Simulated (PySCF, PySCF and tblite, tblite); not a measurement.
# C3H4GeN4: a path driven as a shift of bonds, and NMR exchange

How fast is a shift of bonds in C3H4GeN4 (`N#Cc1cn[n]([GeH3])n1`), and when do the exchanging lines merge?

Programs: PySCF 2.14.0 with density-fitted response routines of our own, and tblite 0.8.0. All values are computed, except where a source is named. Atoms count from 0 throughout.

## 1. The molecule as given

12 atoms, charge 0, multiplicity 1; geometry from: force field or distance geometry start.

Bonds of the start (Å): C1–C2 1.43, C2–C3 1.37, C2–N7 1.35, C3–H8 1.09, C3–N4 1.35, Ge6–H10 1.55, Ge6–H11 1.56, Ge6–H9 1.55, N0–C1 1.17, N4–N5 1.33, N5–Ge6 1.86, N5–N7 1.34.

## 2. GFN2-xTB relaxation, start minimum

Job settings and geometry (Å):

```
{"job": {"xc": "GFN2-xTB", "basis": "xTB", "kind": "relax"}, "charge": 0, "multiplicity": 1}
N      3.775200     1.537300     0.196100
C      2.753700     0.980900     0.115800
C      1.516900     0.273100     0.040200
C      1.331300    -1.078400    -0.054000
N      0.005900    -1.315300    -0.091800
N     -0.576600    -0.123400    -0.062900
Ge    -2.417400     0.129000    -0.045400
N      0.307700     0.872400     0.037800
H      2.101700    -1.854500    -0.057500
H     -3.104300    -1.013800    -0.837800
H     -2.764200     1.489900    -0.691100
H     -2.928600     0.102000     1.424600
```

On the command line:

```
$ OMP_NUM_THREADS=1 python ens_run.py task.json out
```

One launch serves the whole session.

The log of the run:

```text
step      E/eV     max force
  0    -598.96748    2.605
  1    -598.96242    7.095
  2    -599.08046    1.987
  3    -599.13607    0.853
  4    -599.15475    0.389
  5    -599.17910    0.695
  6    -599.19085    0.418
  7    -599.20482    0.308
  8    -599.21362    0.290
  9    -599.21977    0.274
 10    -599.22540    0.364
 11    -599.23114    0.314
 12    -599.23514    0.203
 13    -599.23702    0.122
 14    -599.23759    0.054
 15    -599.23780    0.044
 16    -599.23797    0.049
 17    -599.23811    0.040
 18    -599.23825    0.038
 19    -599.23837    0.030
 20    -599.23844    0.034
 21    -599.23850    0.042
 22    -599.23860    0.049
 23    -599.23874    0.057
 24    -599.23887    0.054
 25    -599.23893    0.027
 26    -599.23895    0.008
 27    -599.23896    0.009
 28    -599.23897    0.013
 29    -599.23898    0.012
 30    -599.23898    0.008
 31    -599.23899    0.006
 32    -599.23899    0.007
 33    -599.23900    0.006
 34    -599.23900    0.004
 35    -599.23900    0.003
 36    -599.23900    0.004
 37    -599.23900    0.008
 38    -599.23901    0.009
 39    -599.23901    0.007
 40    -599.23901    0.004
 41    -599.23901    0.004
 42    -599.23902    0.006
 43    -599.23902    0.006
 44    -599.23902    0.006
 45    -599.23903    0.006
 46    -599.23903    0.007
 47    -599.23903    0.007
 48    -599.23904    0.006
 49    -599.23904    0.003
 50    -599.23904    0.003
```

The energy fell by 0.272 eV, and the atoms moved 0.09 Å (root mean square).

## 3. Relaxed scan, to the middle

Job settings and geometry (Å):

```
{"job": {"xc": "GFN2-xTB", "basis": "xTB", "coordinate": [["d", [6, 5], 1], ["d", [6, 4], -1]], "kind": "drive"}, "charge": 0, "multiplicity": 1}
N      3.695931     1.540433     0.182809
C      2.685425     1.004393     0.119972
C      1.471260     0.302287     0.041618
C      1.274393    -1.092170    -0.045684
N     -0.024356    -1.307088    -0.104587
N     -0.583565    -0.114373    -0.056605
Ge    -2.412533     0.132008    -0.039222
N      0.267214     0.875058     0.031714
H      1.994805    -1.883043    -0.070223
H     -2.932959    -1.023856    -0.815186
H     -2.603631     1.466828    -0.663582
H     -2.830786     0.098837     1.392948
```

The log of the run:

```text
point  coordinate     E/eV
  0     -0.805     -599.21235
  1     -0.657     -599.15086
  2     -0.513     -599.05311
  3     -0.366     -598.91705
  4     -0.210     -598.75177
  5     -0.035     -598.59079
```

The highest point is number 5, 14.3 kcal/mol above the first.

## 4. Relaxed scan, from the middle, back

Job settings and geometry (Å):

```
{"job": {"xc": "GFN2-xTB", "basis": "xTB", "coordinate": [["d", [6, 5], 1], ["d", [6, 4], -1]], "kind": "drive"}, "charge": 0, "multiplicity": 1}
N      4.050280     0.967480     0.054809
C      2.927843     0.742559     0.014603
C      1.559661     0.425486    -0.023153
C      0.958077    -0.828215     0.170973
N     -0.342968    -0.627629     0.037351
N     -0.516201     0.677525    -0.221992
Ge    -2.337067    -0.168077    -0.067278
N      0.591447     1.324429    -0.260650
H      1.397085    -1.781853     0.379061
H     -2.550608    -1.136539    -1.188971
H     -3.153006     1.090707    -0.303143
H     -2.580929    -0.674171     1.322531
```

The log of the run:

```text
point  coordinate     E/eV
  0     -0.201     -598.74192
  1     -0.316     -598.86510
  2     -0.424     -598.97630
  3     -0.529     -599.06868
  4     -0.633     -599.14095
  5     -0.737     -599.19410
  6     -0.841     -599.22704
  7     -0.942     -599.23887
```

## 5. Relaxed scan, from the middle, on

job is that of step 4.

The log of the run:

```text
point  coordinate     E/eV
  0      0.073     -598.53584
  1      0.236     -598.55769
  2      0.369     -598.83100
  3      0.485     -598.91444
  4      0.597     -598.97192
  5      0.708     -599.00539
  6      0.819     -599.01400
  7      0.927     -598.99494
```

## 6. Nudged elastic band, leg 1

Job settings and geometry (Å):

```
{"job": {"xc": "GFN2-xTB", "basis": "xTB", "kind": "neb"}, "charge": 0, "multiplicity": 1}
N      3.711501     1.517837    -0.139347
C      2.695389     0.992096    -0.080127
C      1.474542     0.301748    -0.000576
C      1.265916    -1.073712     0.235221
N     -0.034930    -1.284558     0.230278
N     -0.583982    -0.107895     0.005229
Ge    -2.408655     0.124834    -0.144624
N      0.275458     0.867775    -0.139656
H      1.979681    -1.854116     0.398490
H     -2.794016    -0.444403    -1.468589
H     -2.575333     1.597744    -0.056393
H     -2.984009    -0.653310     0.985733
```

The log of the run:

```text
image   E - E0 / eV
  0       0.0000
  1       0.1181
  2       0.6871
  3       0.2654
  4       0.2368
  5       0.2606
  6       0.2189
```

The run did not converge, so its numbers are no properties of the molecule.

## 7. Saddle search, leg 1

Job settings and geometry (Å):

```
{"job": {"xc": "GFN2-xTB", "basis": "xTB", "kind": "saddle"}, "charge": 0, "multiplicity": 1}
N      4.067304     0.936954     0.066560
C      2.943234     0.721297     0.024422
C      1.569050     0.433577    -0.018754
C      0.934131    -0.800489     0.179619
N     -0.360021    -0.557966     0.034594
N     -0.503048     0.752708    -0.233770
Ge    -2.331627    -0.213850    -0.052421
N      0.625992     1.358371    -0.267465
H      1.336059    -1.768923     0.396044
H     -2.568528    -1.187033    -1.169652
H     -3.107082     1.067398    -0.285779
H     -2.605464    -0.742044     1.326603
```

The log of the run:

```text
step      E/eV     max force
  0    -598.53584   0.2971
  1    -598.53155   0.0706
  2    -598.54003   0.1445
  3    -598.53445   0.0228
  4    -598.54033   0.0481
  5    -598.53664   0.0250
  6    -598.53910   0.0277
  7    -598.54180   0.0310
  8    -598.54471   0.0332
  9    -598.54782   0.0352
 10    -598.55056   0.0362
 11    -598.55327   0.0369
 12    -598.55621   0.0373
 13    -598.55887   0.0373
 14    -598.56283   0.0372
 15    -598.56864   0.0423
 16    -598.57438   0.0337
 17    -598.58079   0.0482
 18    -598.58555   0.0752
 19    -598.58940   0.1516
 20    -598.58706   0.0188
 21    -598.58907   0.0242
 22    -598.59062   0.0417
 23    -598.59178   0.0385
 24    -598.59267   0.0737
 25    -598.59226   0.0117
 26    -598.59269   0.0152
 27    -598.59284   0.0248
 28    -598.59285   0.0010
lowest wavenumbers (cm-1): -220.2 52.3 128.7 164.8 192.5 262.4
```

Point group C1; 1 imaginary mode, 220i cm⁻¹, carried by N4, N5, Ge6, N7. Steps downhill from it reached both ends.

## 8. DFT refinement, start: PBE0-D3(BJ)/def2-SVP

Job settings and geometry (Å):

```
{"job": {"xc": "PBE0", "basis": "def2-SVP", "kind": "refine"}, "charge": 0, "multiplicity": 1}
N      3.695931     1.540433     0.182809
C      2.685425     1.004393     0.119972
C      1.471260     0.302287     0.041618
C      1.274393    -1.092170    -0.045684
N     -0.024356    -1.307088    -0.104587
N     -0.583565    -0.114373    -0.056605
Ge    -2.412533     0.132008    -0.039222
N      0.267214     0.875058     0.031714
H      1.994805    -1.883043    -0.070223
H     -2.932959    -1.023856    -0.815186
H     -2.603631     1.466828    -0.663582
H     -2.830786     0.098837     1.392948
```

The log of the run:

```text
step      E/eV     max force
  0    -65621.26532   1.7279
  1    -65621.37750   0.5597
  2    -65621.37974   0.1232
  3    -65621.38006   0.2822
  4    -65621.37875   0.3563
  5    -65621.38047   0.0798
  6    -65621.38109   0.1392
  7    -65621.38126   0.0343
  8    -65621.38133   0.0081
```

It took 2.2 min on 1 thread of Arm Neoverse V2, shared host; peak memory 0.63 GiB.

Gain 0.116 eV; displacement 0.07 Å root mean square.

**DFT refinement, saddle of leg 1: PBE0-D3(BJ)/def2-SVP**

Job settings and geometry (Å):

```
{"job": {"xc": "PBE0", "basis": "def2-SVP", "kind": "refine"}, "charge": 0, "multiplicity": 1}
N      3.991761     1.051790     0.175002
C      2.887111     0.778325     0.044809
C      1.537420     0.409576    -0.086791
C      0.926751    -0.780806     0.329143
N     -0.338462    -0.688620    -0.051446
N     -0.491965     0.511445    -0.651480
Ge    -2.297170    -0.181747    -0.022606
N      0.601047     1.179406    -0.668890
H      1.334310    -1.633886     0.831133
H     -2.690024    -0.797308    -1.320797
H     -2.848612     1.198226     0.239156
H     -2.612167    -1.046401     1.182765
```

The log of the run:

```text
step      E/eV     max force
  0    -65620.02678   1.7372
  1    -65620.16516   0.8932
  2    -65620.19142   0.2616
  3    -65620.19404   0.2407
  4    -65620.19530   0.1187
  5    -65620.19614   0.3817
  6    -65620.19736   0.0274
  7    -65620.19741   0.0429
  8    -65620.19741   0.0481
  9    -65620.19743   0.0179
 10    -65620.19549   0.1961
 11    -65620.19744   0.0066
```

Wall time 2.9 min (1 thread of Arm Neoverse V2, shared host); peak memory 0.63 GiB.

Gain 0.171 eV; displacement 0.17 Å root mean square.

**DFT refinement, end: PBE0-D3(BJ)/def2-SVP**

Job settings and geometry (Å):

```
{"job": {"xc": "PBE0", "basis": "def2-SVP", "kind": "refine"}, "charge": 0, "multiplicity": 1}
N      4.141464     0.397722     0.052967
C      2.999940     0.460713    -0.019674
C      1.597682     0.505822    -0.098312
C      0.684711    -0.505510     0.158088
N     -0.520065     0.050744    -0.060510
N     -0.345428     1.331380    -0.429947
Ge    -2.288961    -0.494388     0.031235
N      0.889942     1.608321    -0.455447
H      0.810545    -1.524639     0.463681
H     -2.416158    -1.660796    -0.894144
H     -3.004631     0.728306    -0.395652
H     -2.527370    -0.906246     1.447813
```

The log of the run:

```text
step      E/eV     max force
  0    -65621.03173   1.7521
  1    -65621.14181   0.7897
  2    -65621.15470   0.0901
  3    -65621.15513   0.1238
  4    -65621.14594   0.3632
  5    -65621.15583   0.0203
  6    -65621.15665   0.0461
  7    -65621.15744   0.0921
  8    -65621.15839   0.1214
  9    -65621.16022   0.0984
 10    -65621.15912   0.2028
 11    -65621.16216   0.0341
 12    -65621.16354   0.0274
 13    -65621.16525   0.0687
 14    -65621.16686   0.0884
 15    -65621.16879   0.0748
 16    -65621.17065   0.0954
 17    -65621.17271   0.1160
 18    -65621.17258   0.2343
 19    -65621.17380   0.0730
 20    -65621.17393   0.1051
 21    -65621.17436   0.0489
 22    -65621.17433   0.1182
 23    -65621.17460   0.0501
 24    -65621.17433   0.1070
```

Wall time 6 min (1 thread of Arm Neoverse V2, shared host); peak memory 0.63 GiB.

Diagnosis: The run ended before it met its thresholds. Numbers from the part that failed are no properties of the molecule.

[end of part 1 of 2]
